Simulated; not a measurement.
# BaCd2: one candidate structure, part 3 of 3

Aim: relax BaCd2 from this start, rutile type (P4_2/mnm, No. 136), and see where it ends.

DFT PBE, scalar-relativistic, plane waves, PAW.

## Step 4: Relaxing cell and atoms

The input, input.yaml:

```yaml
crystal:
  lattice:
    - [6.7233018609, 0.0, 0.0]
    - [0.0, 6.7233018609, 0.0]
    - [0.0, 0.0, 6.4949105925]
  atoms:
    - { symbol: Ba, position: [0.0, 0.0, 0.0] }
    - { symbol: Ba, position: [0.5, 0.5, 0.5] }
    - { symbol: Cd, position: [0.350335278, 0.350335278, 0.0] }
    - { symbol: Cd, position: [0.149664722, 0.850335278, 0.5] }
    - { symbol: Cd, position: [0.649664722, 0.649664722, 0.0] }
    - { symbol: Cd, position: [0.850335278, 0.149664722, 0.5] }
basis:
  ecutwfc: 420
kpoints:
  mp_grid: { grid: [6, 6, 6] }
hamiltonian:
  xc: pbe
scf:
  occupations: { method: gaussian, width: 0.1 }
output:
  forces: true
  stress: true
  eigenvalues: true
relax:
  adjacent_minimum: "off"
  f_tol: 0.01
  max_steps: 80
  cell: { stress_tol: 0.05 }
```

Launch:

```
> dft run input.yaml --threads 1 --pin off --max-ram 2560MiB --backend cpu --events-out ev --progress --plain --runs-dir out
```

Output, shortened:

```text
Warning: RAYON_NUM_THREADS=1 ignored (pool sized by the plan → 1); use --threads N
[...]
Pseudopotentials: kind: paw
Pseudopotential: Ba, paw, valence charge 10, recommended cutoff 420 eV (normal), Ba.paw
Pseudopotential: Cd, paw, valence charge 20, recommended cutoff 420 eV (normal), Cd.paw
Functional definition: PBE
[...]
Crystal: 6 atoms, lattice volume = 293.588 Å³
[...]
  cell:  # Å, volume = 293.5881 Å³
    - [6.7233018609, 0.0, 0.0]
    - [0.0, 6.7233018609, 0.0]
    - [0.0, 0.0, 6.4949105925]
  atoms:
    - { symbol: Ba, position: [0.0, 0.0, 0.0] }
    - { symbol: Ba, position: [0.5, 0.5, 0.5] }
    - { symbol: Cd, position: [0.3503352780000001, 0.3503352780000001, 0.0] }
    - { symbol: Cd, position: [0.149664722, 0.8503352780000001, 0.5] }
    - { symbol: Cd, position: [0.6496647220000001, 0.6496647220000001, 0.0] }
    - { symbol: Cd, position: [0.8503352780000001, 0.149664722, 0.5] }
```

Run time: 84 s. Hardware: 1 thread of Arm Neoverse V1, shared host; peak memory 0.78 GiB.

Relaxation path:

```
step  E - E(step 1) (eV/cell)  largest force component (eV/Å)  pressure (GPa)  volume (Å³)
   1                   0.0000                          0.0029            0.01       293.59
   2                   0.0000                          0.0029            0.01       293.59
```

Step 1 is the start. Step 2 repeats the geometry before it on a plane-wave basis chosen anew for that cell, so its energy need not be comparable with the rows above.

|  | before | after | change |
| --- | --- | --- | --- |
| a (Å) | 6.723 | 6.723 | 0.0 % |
| b (Å) | 6.723 | 6.723 | 0.0 % |
| c (Å) | 6.495 | 6.495 | 0.0 % |
| volume (Å³/atom) | 48.93 | 48.93 | 0.0 % |
| shortest distance (Å) | 2.846 | 2.846 | 0.0 % |
| space group (0.01 Å) | P4_2/mnm | P4_2/mnm | same |

Forces and stress were held to the start's 16 operations: a distortion of lower symmetry was not tested.

## Step 5: Changing settings: pseudopotentials.kind nc, accuracy low, ecutwfc left out

Edit input.yaml of step 4 so:

```diff
@@ -12,4 +12,2 @@
     - { symbol: Cd, position: [0.850335278, 0.149664722, 0.5] }
-basis:
-  ecutwfc: 420
 kpoints:
@@ -18,2 +16,3 @@
   xc: pbe
+  pseudopotentials: { kind: nc }
 scf:
@@ -22,8 +21,4 @@
   forces: true
+  eigenvalues: true
   stress: true
-  eigenvalues: true
-relax:
-  adjacent_minimum: "off"
-  f_tol: 0.01
-  max_steps: 80
-  cell: { stress_tol: 0.05 }
+accuracy: low
```

Launch:

```
> dft run input.yaml --threads 1 --pin off --max-ram 2560MiB --backend cpu --events-out ev --progress --plain --runs-dir out
```

Output, shortened:

```text
settings of this run that can trade accuracy for cost: basis.ecutrho_ratio < 4; accuracy: low. Do not mix this run's numbers with those of runs without the same settings; the input reference describes each key
Warning: RAYON_NUM_THREADS=1 ignored (pool sized by the plan → 1); use --threads N
[...]
Pseudopotentials: kind: nc
Pseudopotential: Ba, nc, valence charge 10, recommended cutoff 770 eV (normal), Ba.nc.paw
[...]
  atom   6  Cd     0.00245518    -0.00245518     0.00000000
[...]
--- Stress (GPa, compression-positive) ---
       -0.012634       0.000000       0.000000
        0.000000      -0.012634       0.000000
        0.000000       0.000000       0.049715
  P = ⅓ Tr σ = 0.0081 GPa (0.081 kbar)
--- Band table (eV; the first three rows and the last of 40) ---
[...]
settings of this run that can trade accuracy for cost: basis.ecutrho_ratio < 4; accuracy: low. Do not mix this run's numbers with those of runs without the same settings; the input reference describes each key
```

It took 3 min on 1 thread of Arm Neoverse V1, shared host; peak memory 1.8 GiB.

```csv
run,ending,energy change,pressure (GPa),gap (eV),force (eV/Å),cycles,time
step 4,converged,-,0.0,0.00,0.00,-,84 s
variant,converged,not comparable,0.0,0.00,0.00,8,3 min
```

A change of potentials puts the total energy on another scale; pressure, gap, moments and forces, where computed, barely move.

## Step 6: Results

The summary covers parts 1 to 3. Changes of volume or cell count from the first structure of part 1.

Formation energies count from the elements, computed with the same settings in runs not shown here.

```
                          quantity                                                                      value
                              cell  a = 6.723 Å, b = 6.723 Å, c = 6.495 Å, α = 90.00°, β = 90.00°, γ = 90.00°
                       space group                                                         P4_2/mnm (No. 136)
                            volume                                                              48.93 Å³/atom
                   gap on the mesh                                                               none (metal)
formation energy from the elements                                                             +0.158 eV/atom
```

What this shows: The space group stayed P4_2/mnm, and from the first guess the volume went from 33.03 to 48.93 Å³/atom. The formation energy of +0.16 eV/atom is positive, so the elements lie lower than this structure; another structure of the compound can lie lower.
